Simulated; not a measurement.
# Y6Ga3As: from a guess to a relaxed structure, part 2 of 2

The task: take a trial cell of Y6Ga3As to zero force and stress.

DFT PBE, scalar-relativistic, plane waves, PAW. Earlier steps stand in the parts before.

### Step 4. Final relaxation

The end of the coarse run is made exact in the group found at a tolerance of 0.06 Å and reduced to its primitive cell.

Input file input.yaml:

```yaml
crystal:
  lattice:
    - [-5.6012614902, 5.6012614902, 5.6012614902]
    - [5.6012614902, -5.6012614902, 5.6012614902]
    - [5.6012614902, 5.6012614902, -5.6012614902]
  atoms:
    - { symbol: "Y", position: [0.0, 0.7621979485, 0.7621979485] }
    - { symbol: "Y", position: [0.0, 0.2378020515, 0.2378020515] }
    - { symbol: "Y", position: [0.7621979485, 0.0, 0.7621979485] }
    - { symbol: "Y", position: [0.2378020515, 0.0, 0.2378020515] }
    - { symbol: "Y", position: [0.7621979485, 0.7621979485, 0.0] }
    - { symbol: "Y", position: [0.2378020515, 0.2378020515, 0.0] }
    - { symbol: Ga, position: [0.0, 0.5, 0.5] }
    - { symbol: Ga, position: [0.5, 0.0, 0.5] }
    - { symbol: Ga, position: [0.5, 0.5, 0.0] }
    - { symbol: As, position: [0.0, 0.0, 0.0] }
basis:
  ecutwfc: 420
kpoints:
  mp_grid: { grid: [6, 6, 6] }
hamiltonian:
  xc: pbe
scf:
  occupations: { method: gaussian, width: 0.1 }
output:
  forces: true
  stress: true
  eigenvalues: true
  write_density: true
  write_potential: true
  elf: true
  volumetric_format: npy
relax:
  adjacent_minimum: "off"
  f_tol: 0.01
  max_steps: 80
  cell: { stress_tol: 0.05 }
```

Run with:

```sh
$ dft run input.yaml --threads 1 --pin off --max-ram 2560MiB --backend cpu --events-out ev --progress --plain --runs-dir out
```

Standard output:

```text
Warning: RAYON_NUM_THREADS=1 ignored (pool sized by the plan → 1); use --threads N
Engine: dft, x86_64-unknown-linux-gnu
Pseudopotentials: kind: paw
Pseudopotential: Y, paw, valence charge 11, recommended cutoff 420 eV (normal), Y.paw
Pseudopotential: Ga, paw, valence charge 13, recommended cutoff 420 eV (normal), Ga.paw
Pseudopotential: As, paw, valence charge 15, recommended cutoff 420 eV (normal), As.paw
Functional definition: PBE
  parameter kappa = 0.804
  parameter beta = 0.06672455060314922
  exchange = pbe_x(kappa = kappa, mu = beta*pi^2/3)
  correlation = pbe_c(beta = beta)
Crystal: 10 atoms, lattice volume = 702.939 Å³
Basis set: ecut = 420 eV, 13811 PW (Γ), exchange–correlation on 144×144×144 points (8 copies of the dense FFT grid, shifted against one another)
Bands: 72, of which v1, the nominal top of the filled ones, is band 60 counted from 1 (59 counted from 0)
Symmetry: 48 space group operations
Space group: Im-3m (ITA 229), of the structure as read, at distance tolerance 8.9e-5 Å
k-points: 16 of 216
Non-local potential: Y, projectors of the file, l = 0: 3, l = 1: 2, l = 2: 2, l = 3: 1
Non-local potential: Ga, projectors of the file, l = 0: 2, l = 1: 2, l = 2: 3, l = 3: 1
Non-local potential: As, projectors of the file, l = 0: 2, l = 1: 2, l = 2: 3, l = 3: 1
PAW form: soft (Blöchl's): semilocal exchange-correlation on the pseudo side does not see the compensation charge
PAW one-centre angular grid: Y, 590 points (default); XC on 64 Gauss nodes
PAW one-centre angular grid: Ga, 590 points (default); XC on 64 Gauss nodes
PAW one-centre angular grid: As, 590 points (default); XC on 64 Gauss nodes
Initial density: superposition of atomic densities (neutral atoms: chi_scale 0, normalization atom), corrected by the library's trained network
Initial wavefunctions: pseudopotential atomic-orbital guess
Functional: x = pbe(κ = 0.804, μ = 0.2195149727645171), c = pbe(β = 0.06672455060314922)
SCF iter   1: F=—  HF=-39285.070311 eV  |F-HF|=—  |Δ(HF+E_count)|=         —  Δρ=5.75e-3  dr2=3.63e-1  ethr=1.77e-3  ⟨swp⟩=8.9  Hψ=4280  notcnv=0
preconditioner: auto → LDOS  [metal: Δε(μ)=0.007 eV  Ē_g=2.578 eV  σ=0.100 eV  W_gap=0.04  n_scr=86 (ndim 8)  ℏωp=7.7 eV  f_vac=0.306  D(μ)=20.68/eV (n_scr^D=140)  β→1.0]
SCF iter   2: F=—  HF=-39285.059101 eV  |F-HF|=—  |Δ(HF+E_count)|=   1.12e-2  Δρ=2.36e-3  dr2=6.11e-2  ethr=3.02e-4  ⟨swp⟩=2.1  Hψ=2109  notcnv=0  defer=24
SCF iter   3: F=—  HF=-39285.057538 eV  |F-HF|=—  |Δ(HF+E_count)|=   1.56e-3  Δρ=9.41e-4  dr2=1.47e-2  ethr=5.09e-5  ⟨swp⟩=2.0  Hψ=1918  notcnv=0  defer=24
SCF iter   4: F=—  HF=-39285.058692 eV  |F-HF|=—  |Δ(HF+E_count)|=   1.15e-3  Δρ=5.15e-4  dr2=3.00e-3  ethr=1.22e-5  ⟨swp⟩=2.0  Hψ=1785  notcnv=0  defer=24
SCF iter   5: F=—  HF=-39285.058563 eV  |F-HF|=—  |Δ(HF+E_count)|=   1.30e-4  Δρ=2.49e-4  dr2=3.70e-4  ethr=2.50e-6  ⟨swp⟩=2.0  Hψ=1635  notcnv=0  defer=24
SCF iter   6: F=—  HF=-39285.058418 eV  |F-HF|=—  |Δ(HF+E_count)|=   1.44e-4  Δρ=6.67e-5  dr2=1.16e-4  ethr=3.09e-7  ⟨swp⟩=2.0  Hψ=1647  notcnv=0  defer=24
SCF iter   7: F=—  HF=-39285.058440 eV  |F-HF|=—  |Δ(HF+E_count)|=   2.18e-5  Δρ=2.31e-5  dr2=1.12e-5  ethr=9.68e-8  ⟨swp⟩=2.0  Hψ=1283  notcnv=0  defer=24
SCF iter   8: F=—  HF=-39285.058756 eV  |F-HF|=—  |Δ(HF+E_count)|=   3.16e-4  Δρ=7.58e-6  dr2=1.15e-6  ethr=9.34e-9  ⟨swp⟩=2.1  Hψ=2061  notcnv=0  defer=24
SCF iter   9: F=—  HF=-39285.058756 eV  |F-HF|=—  |Δ(HF+E_count)|=   2.26e-7  Δρ=3.38e-6  dr2=2.79e-7  ethr=9.62e-10  ⟨swp⟩=2.0  Hψ=2010  notcnv=0  defer=24
SCF iter  10: F=-39285.058756 eV  HF=-39285.058756 eV  |F-HF|=2.80e-9  |Δ(HF+E_count)|=   6.38e-8  Δρ=1.59e-6  dr2=3.89e-8  ethr=8.33e-11  ⟨swp⟩=17.1  Hψ=8937  notcnv=0
SCF 1 converged in 10 iterations: F = -39285.058756 eV  dr2 = 3.89e-8
relax step   1: F+E_penalty+E_count = -39285.05875646 eV  Δ(F+E_penalty+E_count) = +0.000e0 eV  max|allowed force component| = 5.873e-3 eV/Å  Δτ_max = 0.0000 Å  P = +0.124 GPa  Ω = 702.939 Å³  (10 SCF iters, dr2 threshold 1.00e-7 eV, accepted)
[... 14 lines left out ...]
relax step   2: F+E_penalty+E_count = -39285.06101645 eV  Δ(F+E_penalty+E_count) = -2.260e-3 eV  max|allowed force component| = 3.480e-2 eV/Å  Δτ_max = 0.0001 Å  P = +0.017 GPa  Ω = 708.424 Å³  energy of the carried Pulay correction = -1.524e-4 eV  (7 SCF iters, dr2 threshold 3.86e-8 eV, accepted)
[... 12 lines left out ...]
relax step   3: F+E_penalty+E_count = -39285.06149258 eV  Δ(F+E_penalty+E_count) = -4.761e-4 eV  max|allowed force component| = 1.827e-2 eV/Å  Δτ_max = 0.0076 Å  P = +0.001 GPa  Ω = 712.105 Å³  energy of the carried Pulay correction = -2.539e-4 eV  (8 SCF iters, dr2 threshold 7.57e-8 eV, accepted)
[... 11 lines left out ...]
relax step   4: F+E_penalty+E_count = -39285.06163783 eV  Δ(F+E_penalty+E_count) = -1.452e-4 eV  max|allowed force component| = 1.171e-5 eV/Å  Δτ_max = 0.0023 Å  P = -0.000 GPa  Ω = 711.305 Å³  energy of the carried Pulay correction = -2.319e-4 eV  (7 SCF iters, dr2 threshold 2.09e-8 eV, accepted)
[... 14 lines left out ...]
relax step   5: F+E_penalty+E_count = -39285.06186436 eV  Δ(F+E_penalty+E_count) = -2.265e-4 eV  max|allowed force component| = 4.404e-5 eV/Å  Δτ_max = 0.0000 Å  P = -0.000 GPa  Ω = 711.305 Å³  stress off target by 3.22e-4 GPa  SCF on the basis re-selected at this cell (its energy is not comparable with the rows above)  (9 SCF iters)
basis re-selected at this cell: Δ(F+E_penalty+E_count) = -2.265e-4 eV, ΔP = -0.000 GPa vs the last step (what re-selecting the basis moved, of the pressure what is left beyond the Pulay correction that the steps carried, after the strain that the cell walked since its last selection, with what the two solves' SCF thresholds leave and, on support functions, any second-order correction that the steps lacked; it is no measure of the basis error at this ecutwfc). This SCF's stress stands 3.22e-4 GPa from its target on what of the cell is left free (relax.cell.stress_tol is 5.00e-2 GPa) and its largest allowed force component is 4.40e-5 eV/Å (relax.f_tol is 1.00e-2 eV/Å): within both
SCF converged after 9 iterations
Free energy (F): -39285.061864 eV
Harris-Foulkes:  -39285.061864 eV  (|F-HF|=1.24e-10)
Internal energy: -39284.964223 eV  (E = F + TS)
E sigma→0 (E₀):  -39285.013044 eV
Entropy (-TS):   -0.097641 eV (-9.764 meV/atom)
Fermi energy:    1.752489 eV
--- Per-component energies (eV) ---
  E_band       = -2039.603914
  E_kinetic    = 2263.620025
  E_local      = -20184.805246  (includes V_loc(G=0)·N_el)
  E_nonlocal   = 890.520207
  E_hartree    = 8854.955139
  E_xc         = -1312.237767
  E_vxc        = -1426.891682  (∫ρ·V_xc dr)
  E_paw        = -24736.790836  (= ΣΔE_a)
  E_vpaw       = -1291.956558  (= ΣTr[D̂ρ^β])
  E_aug_tail   = -0.000334  (compensation charges beyond the density's cutoff)
  E_ewald      = -5060.225410
  E_smearing   = -0.097641  (= −TS)
  E_closure    = -0.000000  (closes the sum)
  Σ components = -39285.061864   (vs F -39285.061864, Δ=0.00e0)
--- Forces (eV/Å), atoms counted from 1 ---
  atom   1  Y     -0.00004404    -0.00000000     0.00000000
  atom   2  Y      0.00004404     0.00000000     0.00000000
  atom   3  Y      0.00000000    -0.00004404    -0.00000000
  atom   4  Y     -0.00000000     0.00004404    -0.00000000
  atom   5  Y     -0.00000000     0.00000000    -0.00004404
  atom   6  Y     -0.00000000    -0.00000000     0.00004404
  atom   7  Ga     0.00000000    -0.00000000    -0.00000000
  atom   8  Ga     0.00000000     0.00000000    -0.00000000
  atom   9  Ga     0.00000000     0.00000000     0.00000000
  atom  10  As    -0.00000000    -0.00000000    -0.00000000
  max |Σ_I F_I| component: 9.25e-18 eV/Å
--- Stress (GPa, compression-positive) ---
       -0.000322       0.000000      -0.000000
       -0.000000      -0.000322       0.000000
       -0.000000      -0.000000      -0.000322
  P = ⅓ Tr σ = -0.0003 GPa (-0.003 kbar)
--- Band table (eV; the first three rows and the last of 16) ---
  k-point 0: bands = ["-41.8049", "-41.7927", "-41.7927", "-41.7927", "-41.7876", "-41.7876", "-33.4758", "-33.4758", "-33.4388", "-33.4388", "-33.4388", "-21.9154", "-21.9154", "-21.9154", "-21.8927", "-21.8927", "-21.8927", "-21.8603", "-21.8603", "-21.8603", "-21.8224", "-21.8224", "-21.8224", "-21.7921", "-21.6014", "-21.6014", "-21.6014", "-21.5419", "-21.5419", "-13.1606", "-13.1606", "-13.1605", "-13.1605", "-13.1605", "-13.1602", "-13.0382", "-13.0382", "-13.0382", "-13.0382", "-13.0382", "-13.0382", "-13.0135", "-13.0115", "-13.0115", "-9.1080", "-3.6898", "-3.6190", "-3.6190", "-1.8733", "-1.8733", "-1.8733", "0.3928", "1.5382", "1.5382", "1.5382", "1.5730", "1.5730", "1.5730", "1.6240", "1.6240", "1.6240", "2.0235", "2.0235", "2.0235", "2.1778", "2.1819", "2.1819", "2.5972", "2.5972", "2.5972", "2.7443", "2.7443"]
[... 3 lines left out ...]
--- Relaxed structure (4 steps of the walk, 4 accepted, 1 SCFs on fresh bases) ---
  F+E_penalty+E_count = -39285.06186436 eV   max|allowed force component| = 4.404e-5 eV/Å   (the final SCF, on the basis selected at the relaxed cell)
  cell:  # Å, volume = 711.3051 Å³
    - [-5.623395651196644, 5.623395651196644, 5.623395651196644]
    - [5.623395651196644, -5.623395651196644, 5.623395651196644]
    - [5.623395651196644, 5.623395651196644, -5.623395651196644]
  atoms:
    - { symbol: Y, position: [1.6936843648250134e-20, 0.7626811779512089, 0.7626811779512089] }
    - { symbol: Y, position: [1.6936843648250007e-20, 0.23731882204879104, 0.23731882204879104] }
    - { symbol: Y, position: [0.7626811779512089, 2.7703837110351864e-20, 0.7626811779512089] }
    - { symbol: Y, position: [0.23731882204879104, 2.770383711035201e-20, 0.23731882204879104] }
    - { symbol: Y, position: [0.7626811779512089, 0.7626811779512089, 1.246067782692687e-20] }
    - { symbol: Y, position: [0.23731882204879104, 0.23731882204879104, 1.2460677826926888e-20] }
    - { symbol: Ga, position: [1.693684364825001e-20, 0.5, 0.5] }
    - { symbol: Ga, position: [0.5, 2.770383711035206e-20, 0.5] }
    - { symbol: Ga, position: [0.5, 0.5, 1.2460677826926983e-20] }
    - { symbol: As, position: [1.693684364825007e-20, 2.770383711035177e-20, 1.2460677826926703e-20] }
```

It took 4.7 min on 1 thread of Intel Xeon at 2.80GHz (Skylake/Cascade Lake), shared host; peak memory 1.3 GiB.

Relaxation path:

```csv
step,energy from step 1 (eV/cell),largest force component (eV/Å),pressure (GPa),volume (Å³)
1,0.0000,0.0059,0.12,702.94
2,-0.0023,0.0348,0.02,708.42
3,-0.0027,0.0183,0.00,712.10
4,-0.0029,0.0000,0.00,711.31
5,-0.0031,0.0000,0.00,711.31
```

Step 1 is the start. Step 5 repeats the geometry before it on a plane-wave basis chosen anew for that cell, so its energy need not be comparable with the rows above.

Lengths and angles in the start's conventional setting:

|  | before | after | change |
| --- | --- | --- | --- |
| a (Å) | 11.203 | 11.247 | +0.4 % |
| b (Å) | 11.203 | 11.247 | +0.4 % |
| c (Å) | 11.203 | 11.247 | +0.4 % |
| volume (Å³/atom) | 70.29 | 71.13 | +1.2 % |
| shortest distance (Å) | 2.664 | 2.669 | +0.2 % |
| space group (0.01 Å) | Im-3m | Im-3m | same |

Forces and stress were held to the start's 48 operations: a distortion of lower symmetry was not tested.

Axes a, b and c in the maps are those of this run's conventional cell (a, b, c = 11.247, 11.247, 11.247 Å).

Density in a lattice plane of the grid's cell (edges 11.25 and 11.25 Å, at 0.000 of the third edge), which holds Y and Ga and As.

Values in e/Å³, 12 rows by 12 columns:
```
 0.68  0.28  0.24  0.72  0.11  0.16  0.39  0.16  0.11  0.72  0.24  0.28
 1.45  0.24  0.06  0.03  0.02  0.02  0.02  0.02  0.02  0.03  0.06  0.24
 3.35  0.72  0.03  0.01  0.01  0.01  0.01  0.01  0.01  0.01  0.03  0.72
 0.46  0.11  0.02  0.01  0.01  0.01  0.02  0.01  0.01  0.01  0.02  0.11
 0.54  0.16  0.02  0.01  0.01  0.10  0.39  0.10  0.01  0.01  0.02  0.16
44.81  0.39  0.02  0.01  0.02  0.39 44.81  0.39  0.02  0.01  0.02  0.39
 0.54  0.16  0.02  0.01  0.01  0.10  0.39  0.10  0.01  0.01  0.02  0.16
 0.46  0.11  0.02  0.01  0.01  0.01  0.02  0.01  0.01  0.01  0.02  0.11
 3.35  0.72  0.03  0.01  0.01  0.01  0.01  0.01  0.01  0.01  0.03  0.72
 1.45  0.24  0.06  0.03  0.02  0.02  0.02  0.02  0.02  0.03  0.06  0.24
 0.68  0.28  0.24  0.72  0.11  0.16  0.39  0.16  0.11  0.72  0.24  0.28
33.91  0.68  1.45  3.35  0.46  0.54 44.81  0.54  0.46  3.35  1.45  0.68
```
Columns run along the first of these edges and rows up along the second, over one cell in 12 and 12 even steps from the bottom left corner. Atoms in the plane (fractional): Y at (0.76, 0.00), Y at (0.24, 0.00), Y at (0.00, 0.76), Y at (0.00, 0.24), Ga at (0.50, 0.00), Ga at (0.50, 0.50), Ga at (0.00, 0.50), As at (0.00, 0.00).

ELF in the same plane.

Ten even steps from ' ' (0.03) to '@' (0.85):
```
++**##::++@@@@%%::****--..--****::%%@@@@++::##**
++++**==..::--....**##==--==##**....--::..==**++
==--..----..    ..====--::--====..    ..----..--
@@@@==  ::--::........      ........::--::  ==@@
==@@##    ::::..                  ..::::    ##@@
@@%%::    ....                      ....    ::%%
::::::--::..        ..::::::..        ..::--::::
####%%**--        ..----------..        --**%%##
..--====::      ..----::..::----..      ::====--
==  ::--..      ..--::  ==  ::--..      ..--::  
..--====::      ..----::..::----..      ::====--
####%%**--        ..----------..        --**%%##
::::::--::..        ..::::::..        ..::--::::
@@%%::    ....                      ....    ::%%
==@@##    ::::..                  ..::::    ##@@
@@@@==  ::--::........      ........::--::  ==@@
==--..----..    ..====--::--====..    ..----..--
++++**==..::--....**##==--==##**....--::..==**++
++**##::++@@@@%%::****--..--****::%%@@@@++::##**
----**..%%%%==@@--**++..==..++**--@@==%%%%..**--
```
Columns run along the first of these edges and rows up along the second, over one cell in 24 and 20 even steps from the bottom left corner. Atoms in the plane (fractional): Y at (0.76, 0.00), Y at (0.24, 0.00), Y at (0.00, 0.76), Y at (0.00, 0.24), Ga at (0.50, 0.00), Ga at (0.50, 0.50), Ga at (0.00, 0.50), As at (0.00, 0.00).

Both are smooth fields of the valence electrons: close to the nuclei they are not physical.

Outside the cores ELF peaks at 0.75 between the atoms, 2.5 Å from Y; 0.73 beside Ga, off the lines to its neighbours, 1.4 Å from Ga; 0.68 beside As, off the lines to its neighbours, 1.3 Å from As.

### Step 5. Changed: mixing.algorithm anderson, mixing.beta 0.2, mixing.ndim 4

Input file input.yaml:

```yaml
crystal:
  lattice:
    - [-5.6233956512, 5.6233956512, 5.6233956512]
    - [5.6233956512, -5.6233956512, 5.6233956512]
    - [5.6233956512, 5.6233956512, -5.6233956512]
  atoms:
    - { symbol: "Y", position: [0.0, 0.762681178, 0.762681178] }
    - { symbol: "Y", position: [0.0, 0.237318822, 0.237318822] }
    - { symbol: "Y", position: [0.762681178, 0.0, 0.762681178] }
    - { symbol: "Y", position: [0.237318822, 0.0, 0.237318822] }
    - { symbol: "Y", position: [0.762681178, 0.762681178, 0.0] }
    - { symbol: "Y", position: [0.237318822, 0.237318822, 0.0] }
    - { symbol: Ga, position: [0.0, 0.5, 0.5] }
    - { symbol: Ga, position: [0.5, 0.0, 0.5] }
    - { symbol: Ga, position: [0.5, 0.5, 0.0] }
    - { symbol: As, position: [0.0, 0.0, 0.0] }
basis:
  ecutwfc: 420
kpoints:
  mp_grid: { grid: [6, 6, 6] }
hamiltonian:
  xc: pbe
scf:
  occupations: { method: gaussian, width: 0.1 }
  mixing: { algorithm: anderson, beta: 0.2, ndim: 4 }
output:
  forces: true
  eigenvalues: true
  stress: true
```

Run with:

```sh
$ dft run input.yaml --threads 1 --pin off --max-ram 2560MiB --backend cpu --events-out ev --progress --plain --runs-dir out
```

Standard output (excerpt; [...] marks lines left out):

```text
Warning: RAYON_NUM_THREADS=1 ignored (pool sized by the plan → 1); use --threads N
[...]
Pseudopotentials: kind: paw
Pseudopotential: Y, paw, valence charge 11, recommended cutoff 420 eV (normal), Y.paw
Pseudopotential: Ga, paw, valence charge 13, recommended cutoff 420 eV (normal), Ga.paw
Pseudopotential: As, paw, valence charge 15, recommended cutoff 420 eV (normal), As.paw
Functional definition: PBE
[...]
Crystal: 10 atoms, lattice volume = 711.305 Å³
Basis set: ecut = 420 eV, 13835 PW (Γ), exchange–correlation on 144×144×144 points (8 copies of the dense FFT grid, shifted against one another)
Bands: 72, of which v1, the nominal top of the filled ones, is band 60 counted from 1 (59 counted from 0)
Symmetry: 48 space group operations
Space group: Im-3m (ITA 229), of the structure as read, at distance tolerance 8.9e-5 Å
k-points: 16 of 216
[...]
Free energy (F): -39285.061864 eV
[...]
E sigma→0 (E₀):  -39285.013044 eV
Entropy (-TS):   -0.097641 eV (-9.764 meV/atom)
Fermi energy:    1.752461 eV
[...]
--- Forces (eV/Å), atoms counted from 1 ---
  atom   1  Y      0.00001938    -0.00000000    -0.00000000
  atom   2  Y     -0.00001938     0.00000000     0.00000000
  atom   3  Y      0.00000000     0.00001938     0.00000000
  atom   4  Y     -0.00000000    -0.00001938     0.00000000
  atom   5  Y     -0.00000000     0.00000000     0.00001938
  atom   6  Y     -0.00000000     0.00000000    -0.00001938
  atom   7  Ga     0.00000000    -0.00000000     0.00000000
  atom   8  Ga     0.00000000    -0.00000000     0.00000000
[...]
--- Stress (GPa, compression-positive) ---
       -0.000371       0.000000      -0.000000
        0.000000      -0.000371      -0.000000
       -0.000000       0.000000      -0.000371
  P = ⅓ Tr σ = -0.0004 GPa (-0.004 kbar)
--- Band table (eV; the first three rows and the last of 16) ---
[...]
```

It took 84 s on 1 thread of Intel Xeon at 2.80GHz (Skylake/Cascade Lake), shared host; peak memory 1.3 GiB.

| run | ending | energy change | pressure (GPa) | gap (eV) | force (eV/Å) | cycles | time |
| --- | --- | --- | --- | --- | --- | --- | --- |
| step 4 | converged | 0 | 0.0 | 0.00 | 0.00 | - | 4.7 min |
| variant | converged | 0.0 meV/atom | 0.0 | 0.00 | 0.00 | 17 | 84 s |

The changed mixing doesn't alter the result here (within 0.5 meV/atom).

### Step 6. What came out

The summary covers parts 1 to 2. Changes of volume or cell count from the first structure of part 1.

```
                              quantity                                                                         value
symmetry at the end (tolerance 0.05 Å)                                                   space group Im-3m (No. 229)
                     conventional cell  a = 11.247 Å, b = 11.247 Å, c = 11.247 Å, α = 90.00°, β = 90.00°, γ = 90.00°
                                volume                                                                 71.13 Å³/atom
              energy over the elements                                                                 +1.22 eV/atom
                       gap on the mesh                                                                  none (metal)
```

**Reading.** The space group Im-3m (No. 229) is kept, and the volume per atom grows by 171.3 % from the first guess. With a positive formation energy it can't be a ground state. No finished test with a distortion of lower symmetry is shown, so the end may be a saddle point.
